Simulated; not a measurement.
# V: one candidate structure, part 2 of 3

Aim: relax V from this start, hcp type (P6_3/mmc, No. 194), and see where it ends.

DFT PBEsol, scalar-relativistic, plane waves, PAW. Earlier steps stand in the parts before.

## (3) A loose first relaxation

Contents of input.yaml:

```yaml
crystal:
  lattice:
    - [2.7820201497, 0.0, 0.0]
    - [-1.3910100748, 2.4093001234, 0.0]
    - [0.0, 0.0, 4.5153660373]
  atoms:
    - { symbol: V, position: [0.3333333333, 0.6666666667, 0.25] }
    - { symbol: V, position: [0.6666666667, 0.3333333333, 0.75] }
basis:
  ecutwfc: 420
kpoints:
  mp_grid: { grid: [9, 9, 4] }
hamiltonian:
  xc: pbesol
scf:
  occupations: { method: gaussian, width: 0.1 }
  lower_state_search: "off"
output:
  forces: true
  stress: true
  eigenvalues: true
relax:
  adjacent_minimum: "off"
  f_tol: 0.04
  max_steps: 70
  cell: { stress_tol: 0.4 }
```

What it wrote:

```text
Warning: RAYON_NUM_THREADS=1 ignored (pool sized by the plan → 1); use --threads N
Engine: dft, x86_64-unknown-linux-gnu
Pseudopotentials: kind: paw
Pseudopotential: V, paw, valence charge 13, recommended cutoff 420 eV (normal), V.paw
Functional definition: PBEsol
  exchange = pbesol_x
  correlation = pbesol_c
Crystal: 2 atoms, lattice volume = 30.265 Å³
Basis set: ecut = 420 eV, 591 PW (Γ), exchange–correlation on 40×40×64 points (8 copies of the dense FFT grid, shifted against one another)
Bands: 17, of which v1, the nominal top of the filled ones, is band 13 counted from 1 (12 counted from 0)
Symmetry: 24 space group operations
Space group: P63/mmc (ITA 194), of the structure as read, at distance tolerance 3.1e-5 Å
k-points: 36 of 324
Non-local potential: V, projectors of the file, l = 0: 3, l = 1: 2, l = 2: 3, l = 3: 1
PAW form: soft (Blöchl's): semilocal exchange-correlation on the pseudo side does not see the compensation charge
PAW frozen core: V, regenerated for the run's functional, and the local potential with it (the file was generated under x = pbe(κ = 0.804, μ = 0.2195149727645171), c = pbe(β = 0.06672455060314922))
PAW one-centre angular grid: V, 590 points (default); XC on 64 Gauss nodes
Initial density: superposition of atomic densities (neutral atoms: chi_scale 0, normalization atom), corrected by the library's trained network
Initial wavefunctions: pseudopotential atomic-orbital guess
Functional: x = pbesol(κ = 0.804, μ = 0.12345679012345678), c = pbesol(β = 0.046)
SCF iter   1: F=—  HF=-5769.742158 eV  |F-HF|=—  |Δ(HF+E_count)|=         —  Δρ=8.59e-3  dr2=1.17e-2  ethr=1.77e-3  ⟨swp⟩=3.8  Hψ=2252  notcnv=0
preconditioner: auto → none  [metal: Δε(μ)=0.022 eV  Ē_g=2.933 eV  σ=0.100 eV  W_gap=0.12  n_scr=8 (ndim 8)  ℏωp=21.3 eV  f_vac=0.000  D(μ)=4.13/eV (n_scr^D=66)  sad-step TF]
SCF iter   2: F=—  HF=-5769.738152 eV  |F-HF|=—  |Δ(HF+E_count)|=   4.01e-3  Δρ=2.79e-3  dr2=1.24e-3  ethr=4.49e-5  ⟨swp⟩=2.1  Hψ=1135  notcnv=0  defer=1
SCF iter   3: F=—  HF=-5769.737758 eV  |F-HF|=—  |Δ(HF+E_count)|=   3.94e-4  Δρ=5.36e-4  dr2=2.55e-5  ethr=4.76e-6  ⟨swp⟩=2.4  Hψ=944  notcnv=0  defer=1
SCF iter   4: F=—  HF=-5769.737759 eV  |F-HF|=—  |Δ(HF+E_count)|=   5.82e-7  Δρ=1.92e-4  dr2=8.14e-6  ethr=9.81e-8  ⟨swp⟩=2.0  Hψ=1082  notcnv=0  defer=1
SCF iter   5: F=—  HF=-5769.737757 eV  |F-HF|=—  |Δ(HF+E_count)|=   1.56e-6  Δρ=2.80e-5  dr2=7.83e-8  ethr=3.13e-8  ⟨swp⟩=2.5  Hψ=934  notcnv=0  defer=1
SCF iter   6: F=-5769.737757 eV  HF=-5769.737757 eV  |F-HF|=1.79e-9  |Δ(HF+E_count)|=   4.35e-8  Δρ=4.09e-6  dr2=2.76e-9  ethr=3.01e-10  ⟨swp⟩=3.1  Hψ=1728  notcnv=0
SCF 1 converged in 6 iterations: F = -5769.737757 eV  dr2 = 2.76e-9
relax step   1: F+E_penalty+E_count = -5769.73775713 eV  Δ(F+E_penalty+E_count) = +0.000e0 eV  max|allowed force component| = 6.476e-17 eV/Å  Δτ_max = 0.0000 Å  P = -18.543 GPa  Ω = 30.265 Å³  (6 SCF iters, dr2 threshold 1.00e-7 eV, accepted)
Crystal: 2 atoms, lattice volume = 26.714 Å³
Basis set: ecut = 420 eV, 549 PW (Γ), exchange–correlation on 40×40×64 points (8 copies of the dense FFT grid, shifted against one another)
Initial density: handed on by an earlier stage of this run
Initial wavefunctions: those handed on with the density
iter 1 solved again at ethr=1.03e-4 eV; its pass at ethr=3.10e-3 eV (dr2=2.68e-2 eV) is discarded
SCF iter   1: F=—  HF=-5770.005024 eV  |F-HF|=—  |Δ(HF+E_count)|=         —  Δρ=1.08e-2  dr2=2.72e-2  ethr=1.03e-4  ⟨swp⟩=1.0  Hψ=3747  notcnv=0
preconditioner: auto → none  [metal: Δε(μ)=0.026 eV  Ē_g=3.365 eV  σ=0.100 eV  W_gap=0.14  n_scr=2 (ndim 8)  ℏωp=22.7 eV  f_vac=0.000  D(μ)=3.66/eV (n_scr^D=54)]
SCF iter   2: F=—  HF=-5769.998878 eV  |F-HF|=—  |Δ(HF+E_count)|=   6.15e-3  Δρ=3.59e-3  dr2=1.18e-3  ethr=1.03e-4  ⟨swp⟩=3.0  Hψ=1222  notcnv=0
SCF iter   3: F=—  HF=-5769.999217 eV  |F-HF|=—  |Δ(HF+E_count)|=   3.39e-4  Δρ=1.44e-3  dr2=1.79e-4  ethr=4.55e-6  ⟨swp⟩=3.0  Hψ=1009  notcnv=0
SCF iter   4: F=—  HF=-5769.999504 eV  |F-HF|=—  |Δ(HF+E_count)|=   2.87e-4  Δρ=3.44e-4  dr2=1.69e-5  ethr=6.88e-7  ⟨swp⟩=2.0  Hψ=1081  notcnv=0
SCF iter   5: F=—  HF=-5769.999501 eV  |F-HF|=—  |Δ(HF+E_count)|=   2.96e-6  Δρ=6.86e-5  dr2=8.34e-7  ethr=6.49e-8  ⟨swp⟩=2.4  Hψ=889  notcnv=0
SCF iter   6: F=-5769.999501 eV  HF=-5769.999501 eV  |F-HF|=2.82e-10  |Δ(HF+E_count)|=   2.73e-7  Δρ=2.30e-6  dr2=7.12e-10  ethr=7.69e-10  ⟨swp⟩=4.6  Hψ=2267  notcnv=0
the search or the solves at the SCF's close seem to have found levels that the self-consistency loop had missed (the run counts 1). By its estimate they hold under 1e-12 electrons; where the run keeps them, the occupations were computed again with them
SCF 2 converged in 6 iterations: F = -5769.999501 eV  dr2 = 7.12e-10
relax step   2: F+E_penalty+E_count = -5769.99950062 eV  Δ(F+E_penalty+E_count) = -2.617e-1 eV  max|allowed force component| = 1.480e-16 eV/Å  Δτ_max = 0.0000 Å  P = -0.216 GPa  Ω = 26.714 Å³  energy of the carried Pulay correction = +1.346e-3 eV  (6 SCF iters, dr2 threshold 2.00e-7 eV, accepted)
Crystal: 2 atoms, lattice volume = 26.327 Å³
Basis set: ecut = 420 eV, 537 PW (Γ), exchange–correlation on 40×40×64 points (8 copies of the dense FFT grid, shifted against one another)
iter 1 solved again at ethr=4.10e-5 eV; its pass at ethr=3.10e-3 eV (dr2=1.07e-2 eV) is discarded
SCF iter   1: F=—  HF=-5770.045520 eV  |F-HF|=—  |Δ(HF+E_count)|=         —  Δρ=7.25e-3  dr2=1.08e-2  ethr=4.10e-5  ⟨swp⟩=1.1  Hψ=3973  notcnv=0
preconditioner: auto → none  [metal: Δε(μ)=0.053 eV  Ē_g=3.389 eV  σ=0.100 eV  W_gap=0.29  n_scr=2 (ndim 8)  ℏωp=22.9 eV  f_vac=0.000  D(μ)=3.57/eV (n_scr^D=42)]
SCF iter   2: F=—  HF=-5770.041847 eV  |F-HF|=—  |Δ(HF+E_count)|=   3.67e-3  Δρ=1.87e-3  dr2=4.82e-4  ethr=4.10e-5  ⟨swp⟩=2.2  Hψ=819  notcnv=0
SCF iter   3: F=—  HF=-5770.041770 eV  |F-HF|=—  |Δ(HF+E_count)|=   7.72e-5  Δρ=5.76e-4  dr2=2.82e-5  ethr=1.85e-6  ⟨swp⟩=1.8  Hψ=689  notcnv=0
SCF iter   4: F=—  HF=-5770.041764 eV  |F-HF|=—  |Δ(HF+E_count)|=   5.64e-6  Δρ=9.90e-5  dr2=1.86e-6  ethr=1.08e-7  ⟨swp⟩=2.0  Hψ=785  notcnv=0
iter 5 did not close the SCF: its close was put off for the readings that it lacked (scf_convergence_deferred on its scf_iter line)
SCF iter   5: F=-5770.041764 eV  HF=-5770.041764 eV  |F-HF|=1.15e-8  |Δ(HF+E_count)|=   6.06e-7  Δρ=2.39e-5  dr2=6.61e-8  ethr=7.16e-9  ⟨swp⟩=2.2  Hψ=1041  notcnv=0
SCF iter   6: F=-5770.041764 eV  HF=-5770.041764 eV  |F-HF|=1.26e-10  |Δ(HF+E_count)|=   2.29e-8  Δρ=3.17e-6  dr2=1.24e-9  ethr=2.54e-10  ⟨swp⟩=2.0  Hψ=1868  notcnv=0
the search or the solves at the SCF's close seem to have found levels that the self-consistency loop had missed (the run counts 1). By its estimate they hold under 1e-12 electrons; where the run keeps them, the occupations were computed again with them
SCF 3 converged in 6 iterations: F = -5770.041764 eV  dr2 = 1.24e-9
relax step   3: F+E_penalty+E_count = -5770.04176389 eV  Δ(F+E_penalty+E_count) = -4.226e-2 eV  max|allowed force component| = 8.095e-17 eV/Å  Δτ_max = 0.0000 Å  P = +2.315 GPa  Ω = 26.327 Å³  energy of the carried Pulay correction = +1.506e-3 eV  (6 SCF iters, dr2 threshold 2.00e-7 eV, accepted)
Crystal: 2 atoms, lattice volume = 26.439 Å³
Basis set: ecut = 420 eV, 513 PW (Γ), exchange–correlation on 40×40×64 points (8 copies of the dense FFT grid, shifted against one another)
iter 1 solved again at ethr=1.90e-4 eV; its pass at ethr=3.10e-3 eV (dr2=4.93e-2 eV) is discarded
SCF iter   1: F=—  HF=-5770.063836 eV  |F-HF|=—  |Δ(HF+E_count)|=         —  Δρ=1.43e-2  dr2=4.99e-2  ethr=1.90e-4  ⟨swp⟩=1.0  Hψ=3936  notcnv=0
preconditioner: auto → none  [metal: Δε(μ)=0.023 eV  Ē_g=3.414 eV  σ=0.100 eV  W_gap=0.13  n_scr=4 (ndim 8)  ℏωp=22.8 eV  f_vac=0.000  D(μ)=3.86/eV (n_scr^D=66)]
SCF iter   2: F=—  HF=-5770.047034 eV  |F-HF|=—  |Δ(HF+E_count)|=   1.68e-2  Δρ=2.93e-3  dr2=1.16e-3  ethr=1.90e-4  ⟨swp⟩=2.1  Hψ=904  notcnv=0
SCF iter   3: F=—  HF=-5770.046747 eV  |F-HF|=—  |Δ(HF+E_count)|=   2.88e-4  Δρ=1.06e-3  dr2=1.35e-4  ethr=4.46e-6  ⟨swp⟩=2.3  Hψ=887  notcnv=0
SCF iter   4: F=—  HF=-5770.046767 eV  |F-HF|=—  |Δ(HF+E_count)|=   2.02e-5  Δρ=2.25e-4  dr2=5.40e-6  ethr=5.19e-7  ⟨swp⟩=2.0  Hψ=761  notcnv=0
iter 5 did not close the SCF: its close was put off for the readings that it lacked (scf_convergence_deferred on its scf_iter line)
SCF iter   5: F=-5770.046768 eV  HF=-5770.046768 eV  |F-HF|=1.53e-7  |Δ(HF+E_count)|=   5.04e-7  Δρ=4.36e-5  dr2=1.12e-7  ethr=2.08e-8  ⟨swp⟩=3.0  Hψ=1123  notcnv=0
SCF iter   6: F=-5770.046768 eV  HF=-5770.046768 eV  |F-HF|=2.73e-11  |Δ(HF+E_count)|=   1.63e-7  Δρ=1.38e-6  dr2=1.59e-10  ethr=4.32e-10  ⟨swp⟩=2.3  Hψ=2183  notcnv=0
the search or the solves at the SCF's close seem to have found levels that the self-consistency loop had missed (the run counts 1). By its estimate they hold under 1e-12 electrons; where the run keeps them, the occupations were computed again with them
SCF 4 converged in 6 iterations: F = -5770.046768 eV  dr2 = 1.59e-10
relax step   4: F+E_penalty+E_count = -5770.04676768 eV  Δ(F+E_penalty+E_count) = -5.004e-3 eV  max|allowed force component| = 3.238e-17 eV/Å  Δτ_max = 0.0000 Å  P = +1.612 GPa  Ω = 26.439 Å³  energy of the carried Pulay correction = +1.465e-3 eV  (6 SCF iters, dr2 threshold 2.00e-7 eV, accepted)
Crystal: 2 atoms, lattice volume = 26.637 Å³
iter 1 solved again at ethr=3.11e-5 eV; its pass at ethr=3.10e-3 eV (dr2=8.09e-3 eV) is discarded
SCF iter   1: F=—  HF=-5770.061231 eV  |F-HF|=—  |Δ(HF+E_count)|=         —  Δρ=5.87e-3  dr2=8.21e-3  ethr=3.11e-5  ⟨swp⟩=1.0  Hψ=3725  notcnv=0
preconditioner: auto → none  [metal: Δε(μ)=0.036 eV  Ē_g=3.382 eV  σ=0.100 eV  W_gap=0.20  n_scr=4 (ndim 8)  ℏωp=22.8 eV  f_vac=0.000  D(μ)=3.86/eV (n_scr^D=66)]
SCF iter   2: F=—  HF=-5770.058476 eV  |F-HF|=—  |Δ(HF+E_count)|=   2.75e-3  Δρ=1.15e-3  dr2=1.99e-4  ethr=3.11e-5  ⟨swp⟩=2.4  Hψ=867  notcnv=0
SCF iter   3: F=—  HF=-5770.058478 eV  |F-HF|=—  |Δ(HF+E_count)|=   1.71e-6  Δρ=4.41e-4  dr2=2.57e-5  ethr=7.67e-7  ⟨swp⟩=2.1  Hψ=825  notcnv=0
SCF iter   4: F=—  HF=-5770.058479 eV  |F-HF|=—  |Δ(HF+E_count)|=   7.22e-7  Δρ=9.20e-5  dr2=1.13e-6  ethr=9.88e-8  ⟨swp⟩=2.0  Hψ=775  notcnv=0
iter 5 did not close the SCF: its close was put off for the readings that it lacked (scf_convergence_deferred on its scf_iter line)
SCF iter   5: F=-5770.058479 eV  HF=-5770.058479 eV  |F-HF|=3.06e-8  |Δ(HF+E_count)|=   1.44e-7  Δρ=2.13e-5  dr2=4.56e-8  ethr=4.35e-9  ⟨swp⟩=2.0  Hψ=1085  notcnv=0
SCF iter   6: F=-5770.058479 eV  HF=-5770.058479 eV  |F-HF|=1.64e-11  |Δ(HF+E_count)|=   3.69e-8  Δρ=1.24e-6  dr2=1.81e-10  ethr=1.75e-10  ⟨swp⟩=2.0  Hψ=1922  notcnv=0
SCF 5 converged in 6 iterations: F = -5770.058479 eV  dr2 = 1.81e-10
relax step   5: F+E_penalty+E_count = -5770.05847869 eV  Δ(F+E_penalty+E_count) = -1.171e-2 eV  max|allowed force component| = 1.850e-17 eV/Å  Δτ_max = 0.0000 Å  P = +0.067 GPa  Ω = 26.637 Å³  energy of the carried Pulay correction = +1.383e-3 eV  (6 SCF iters, dr2 threshold 2.00e-7 eV, accepted)
Crystal: 2 atoms, lattice volume = 26.643 Å³
iter 1 solved again at ethr=1.06e-6 eV; its pass at ethr=3.10e-3 eV (dr2=2.76e-4 eV) is discarded
SCF iter   1: F=—  HF=-5770.058855 eV  |F-HF|=—  |Δ(HF+E_count)|=         —  Δρ=1.19e-3  dr2=3.34e-4  ethr=1.06e-6  ⟨swp⟩=2.1  Hψ=3566  notcnv=0
preconditioner: auto → none  [metal: Δε(μ)=0.020 eV  Ē_g=3.372 eV  σ=0.100 eV  W_gap=0.11  n_scr=4 (ndim 8)  ℏωp=22.7 eV  f_vac=0.000  D(μ)=3.93/eV (n_scr^D=66)]
SCF iter   2: F=—  HF=-5770.058747 eV  |F-HF|=—  |Δ(HF+E_count)|=   1.08e-4  Δρ=2.45e-4  dr2=8.17e-6  ethr=1.06e-6  ⟨swp⟩=2.1  Hψ=828  notcnv=0
SCF iter   3: F=—  HF=-5770.058771 eV  |F-HF|=—  |Δ(HF+E_count)|=   2.40e-5  Δρ=9.05e-5  dr2=1.11e-6  ethr=3.14e-8  ⟨swp⟩=2.4  Hψ=1058  notcnv=0
iter 4 did not close the SCF: its close was put off for the readings that it lacked (scf_convergence_deferred on its scf_iter line)
SCF iter   4: F=-5770.058771 eV  HF=-5770.058771 eV  |F-HF|=1.75e-8  |Δ(HF+E_count)|=   9.77e-8  Δρ=2.08e-5  dr2=4.83e-8  ethr=4.29e-9  ⟨swp⟩=2.0  Hψ=771  notcnv=0
iter 5 did not close the SCF: its close was put off for the readings that it lacked (scf_convergence_deferred on its scf_iter line)
SCF iter   5: F=-5770.058771 eV  HF=-5770.058771 eV  |F-HF|=1.23e-9  |Δ(HF+E_count)|=   2.72e-9  Δρ=3.76e-6  dr2=9.31e-10  ethr=1.86e-10  ⟨swp⟩=3.0  Hψ=1123  notcnv=0
SCF iter   6: F=-5770.058771 eV  HF=-5770.058771 eV  |F-HF|=3.18e-11  |Δ(HF+E_count)|=   1.34e-9  Δρ=5.85e-7  dr2=4.15e-11  ethr=3.58e-12  ⟨swp⟩=1.4  Hψ=1799  notcnv=0
SCF 6 converged in 6 iterations: F = -5770.058771 eV  dr2 = 4.15e-11
relax step   6: F+E_penalty+E_count = -5770.05877110 eV  Δ(F+E_penalty+E_count) = -2.924e-4 eV  max|allowed force component| = 1.642e-16 eV/Å  Δτ_max = 0.0000 Å  P = +0.007 GPa  Ω = 26.643 Å³  energy of the carried Pulay correction = +1.380e-3 eV  (6 SCF iters, dr2 threshold 2.00e-7 eV, accepted)
Basis set: ecut = 420 eV, 513 PW (Γ), exchange–correlation on 36×36×64 points (8 copies of the dense FFT grid, shifted against one another)
Initial wavefunctions: pseudopotential atomic-orbital guess (no wavefunctions were taken with the density)
iter 1 solved again at ethr=6.27e-9 eV; its pass at ethr=3.10e-3 eV (dr2=1.63e-6 eV) is discarded
SCF iter   1: F=—  HF=-5770.057750 eV  |F-HF|=—  |Δ(HF+E_count)|=         —  Δρ=2.39e-4  dr2=1.58e-6  ethr=6.27e-9  ⟨swp⟩=3.0  Hψ=3888  notcnv=0
preconditioner: auto → none  [metal: Δε(μ)=0.026 eV  Ē_g=3.372 eV  σ=0.100 eV  W_gap=0.15  n_scr=4 (ndim 8)  ℏωp=22.7 eV  f_vac=0.000  D(μ)=3.98/eV (n_scr^D=66)]
SCF iter   2: F=—  HF=-5770.057787 eV  |F-HF|=—  |Δ(HF+E_count)|=   3.72e-5  Δρ=1.21e-4  dr2=6.54e-7  ethr=6.09e-9  ⟨swp⟩=2.0  Hψ=1081  notcnv=0
SCF iter   3: F=—  HF=-5770.057788 eV  |F-HF|=—  |Δ(HF+E_count)|=   5.79e-7  Δρ=3.24e-5  dr2=2.02e-7  ethr=2.51e-9  ⟨swp⟩=2.0  Hψ=791  notcnv=0
SCF iter   4: F=—  HF=-5770.057788 eV  |F-HF|=—  |Δ(HF+E_count)|=   6.47e-8  Δρ=4.86e-6  dr2=1.52e-9  ethr=7.75e-10  ⟨swp⟩=2.5  Hψ=1063  notcnv=0
iter 5 did not close the SCF: its close was put off for the readings that it lacked (scf_convergence_deferred on its scf_iter line)
SCF iter   5: F=-5770.057788 eV  HF=-5770.057788 eV  |F-HF|=4.91e-11  |Δ(HF+E_count)|=  8.30e-10  Δρ=1.09e-6  dr2=1.36e-10  ethr=5.85e-12  ⟨swp⟩=2.1  Hψ=1073  notcnv=0
SCF iter   6: F=-5770.057788 eV  HF=-5770.057788 eV  |F-HF|=9.09e-13  |Δ(HF+E_count)|=  1.00e-11  Δρ=7.36e-8  dr2=3.87e-13  ethr=1.00e-12  ⟨swp⟩=2.0  Hψ=1817  notcnv=0
SCF 7 converged in 6 iterations: F = -5770.057788 eV  dr2 = 3.87e-13
relax step   7: F+E_penalty+E_count = -5770.05778784 eV  Δ(F+E_penalty+E_count) = +9.833e-4 eV  max|allowed force component| = 1.874e-16 eV/Å  Δτ_max = 0.0000 Å  P = +0.016 GPa  Ω = 26.643 Å³  stress off target by 9.75e-2 GPa  SCF on the basis re-selected at this cell (its energy is not comparable with the rows above)  (6 SCF iters)
basis re-selected at this cell: Δ(F+E_penalty+E_count) = +9.833e-4 eV, ΔP = +0.010 GPa vs the last step (what re-selecting the basis moved, of the pressure what is left beyond the Pulay correction that the steps carried, after the strain that the cell walked since its last selection, with what the two solves' SCF thresholds leave and, on support functions, any second-order correction that the steps lacked; it is no measure of the basis error at this ecutwfc). The dense FFT grid was sized anew with the basis: this SCF ran on 18×18×32 points, the steps before it on 20×20×32, so part of this shift can come from that change (see relax.cell in the input reference). This SCF's stress stands 9.75e-2 GPa from its target on what of the cell is left free (relax.cell.stress_tol is 4.00e-1 GPa) and its largest allowed force component is 1.87e-16 eV/Å (relax.f_tol is 4.00e-2 eV/Å): within both
SCF converged after 6 iterations
Free energy (F): -5770.057788 eV
Harris-Foulkes:  -5770.057788 eV  (|F-HF|=9.09e-13)
Internal energy: -5770.037874 eV  (E = F + TS)
E sigma→0 (E₀):  -5770.047831 eV
Entropy (-TS):   -0.019914 eV (-9.957 meV/atom)
Fermi energy:    16.950242 eV
--- Per-component energies (eV) ---
  E_band       = -282.813361
  E_kinetic    = 673.761473
  E_local      = -1784.451741  (includes V_loc(G=0)·N_el)
  E_nonlocal   = -87.182503
  E_hartree    = 820.136404
  E_xc         = -259.178598
  E_vxc        = -330.022297  (∫ρ·V_xc dr)
  E_paw        = -2173.124851  (= ΣΔE_a)
  E_vpaw       = -395.191614  (= ΣTr[D̂ρ^β])
  E_aug_tail   = 0.000523  (compensation charges beyond the density's cutoff)
  E_ewald      = -2960.297940
  E_core_change = 0.299358  (= ΣΔE_core)
  E_smearing   = -0.019914  (= −TS)
  E_closure    = 0.000000  (closes the sum)
  Σ components = -5770.057788   (vs F -5770.057788, Δ=0.00e0)
--- Forces (eV/Å), atoms counted from 1 ---
  atom   1  V     -0.00000000     0.00000000     0.00000000
  atom   2  V      0.00000000    -0.00000000    -0.00000000
  max |Σ_I F_I| component: 1.39e-17 eV/Å
--- Stress (GPa, compression-positive) ---
       -0.024258      -0.000000       0.000000
       -0.000000      -0.024258      -0.000000
        0.000000      -0.000000       0.097469
  P = ⅓ Tr σ = 0.0163 GPa (0.163 kbar)
--- Band table (eV; the first three rows and the last of 36) ---
  k-point 0: bands = ["-46.7822", "-46.6511", "-21.0276", "-20.2824", "-20.1574", "-20.1574", "-20.0903", "-20.0903", "9.9940", "13.4092", "16.3655", "16.8344", "17.2733", "17.2733", "17.6139", "17.6139", "18.8506"]
  k-point 1: bands = ["-46.7632", "-46.6705", "-20.9217", "-20.3949", "-20.1476", "-20.1476", "-20.1002", "-20.1002", "10.5061", "13.0718", "16.1916", "16.2006", "17.2479", "17.2479", "17.4997", "17.4997", "19.1038"]
  k-point 2: bands = ["-46.7171", "-46.7171", "-20.6616", "-20.6616", "-20.1239", "-20.1239", "-20.1239", "-20.1239", "11.8198", "11.8198", "15.9068", "15.9068", "17.3106", "17.3106", "17.3106", "17.3106", "19.5787"]
  k-point 35: bands = ["-46.5029", "-46.5029", "-20.8830", "-20.8830", "-20.7951", "-20.7951", "-20.3929", "-20.3929", "15.2519", "15.2519", "15.2800", "15.2800", "16.3628", "16.3628", "17.9503", "17.9503", "20.0249"]
--- Relaxed structure (6 steps of the walk, 6 accepted, 1 SCFs on fresh bases) ---
  F+E_penalty+E_count = -5770.05778784 eV   max|allowed force component| = 1.874e-16 eV/Å   (the final SCF, on the basis selected at the relaxed cell)
  cell:  # Å, volume = 26.6434 Å³
    - [2.573174867007922, -2.670046977748197e-11, -2.36999413336711e-18]
    - [-1.2865874334808378, 2.2284348032218553, 1.1849970666622596e-18]
    - [-3.84662599217285e-18, 3.51140645837012e-33, 4.646449030757072]
  atoms:
    - { symbol: V, position: [0.3333333333333333, 0.6666666666666665, 0.25] }
    - { symbol: V, position: [0.6666666666666666, 0.3333333333333333, 0.7500000000000001] }
```

It took 4.5 s on 1 thread of an x86-64 CPU, shared host; peak memory 0.44 GiB.

Relaxation path:

```
step  E - E(step 1) (eV/cell)  largest force component (eV/Å)  pressure (GPa)  volume (Å³)
   1                   0.0000                          0.0000          -18.54        30.27
   2                  -0.2617                          0.0000           -0.22        26.71
   3                  -0.3040                          0.0000            2.31        26.33
   4                  -0.3090                          0.0000            1.61        26.44
   5                  -0.3207                          0.0000            0.07        26.64
   6                  -0.3210                          0.0000            0.01        26.64
   7                  -0.3200                          0.0000            0.02        26.64
```

Step 1 is the start. Step 7 repeats the geometry before it on a plane-wave basis chosen anew for that cell, so its energy need not be comparable with the rows above.

|  | before | after | change |
| --- | --- | --- | --- |
| a (Å) | 2.782 | 2.573 | -7.5 % |
| b (Å) | 2.782 | 2.573 | -7.5 % |
| c (Å) | 4.515 | 4.646 | +2.9 % |
| volume (Å³/atom) | 15.13 | 13.32 | -12.0 % |
| shortest distance (Å) | 2.771 | 2.573 | -7.1 % |
| space group (0.01 Å) | P6_3/mmc | P6_3/mmc | same |

The run keeps the 24 symmetry operations of the start, so it could not have lowered the symmetry.

[end of part 2 of 3]
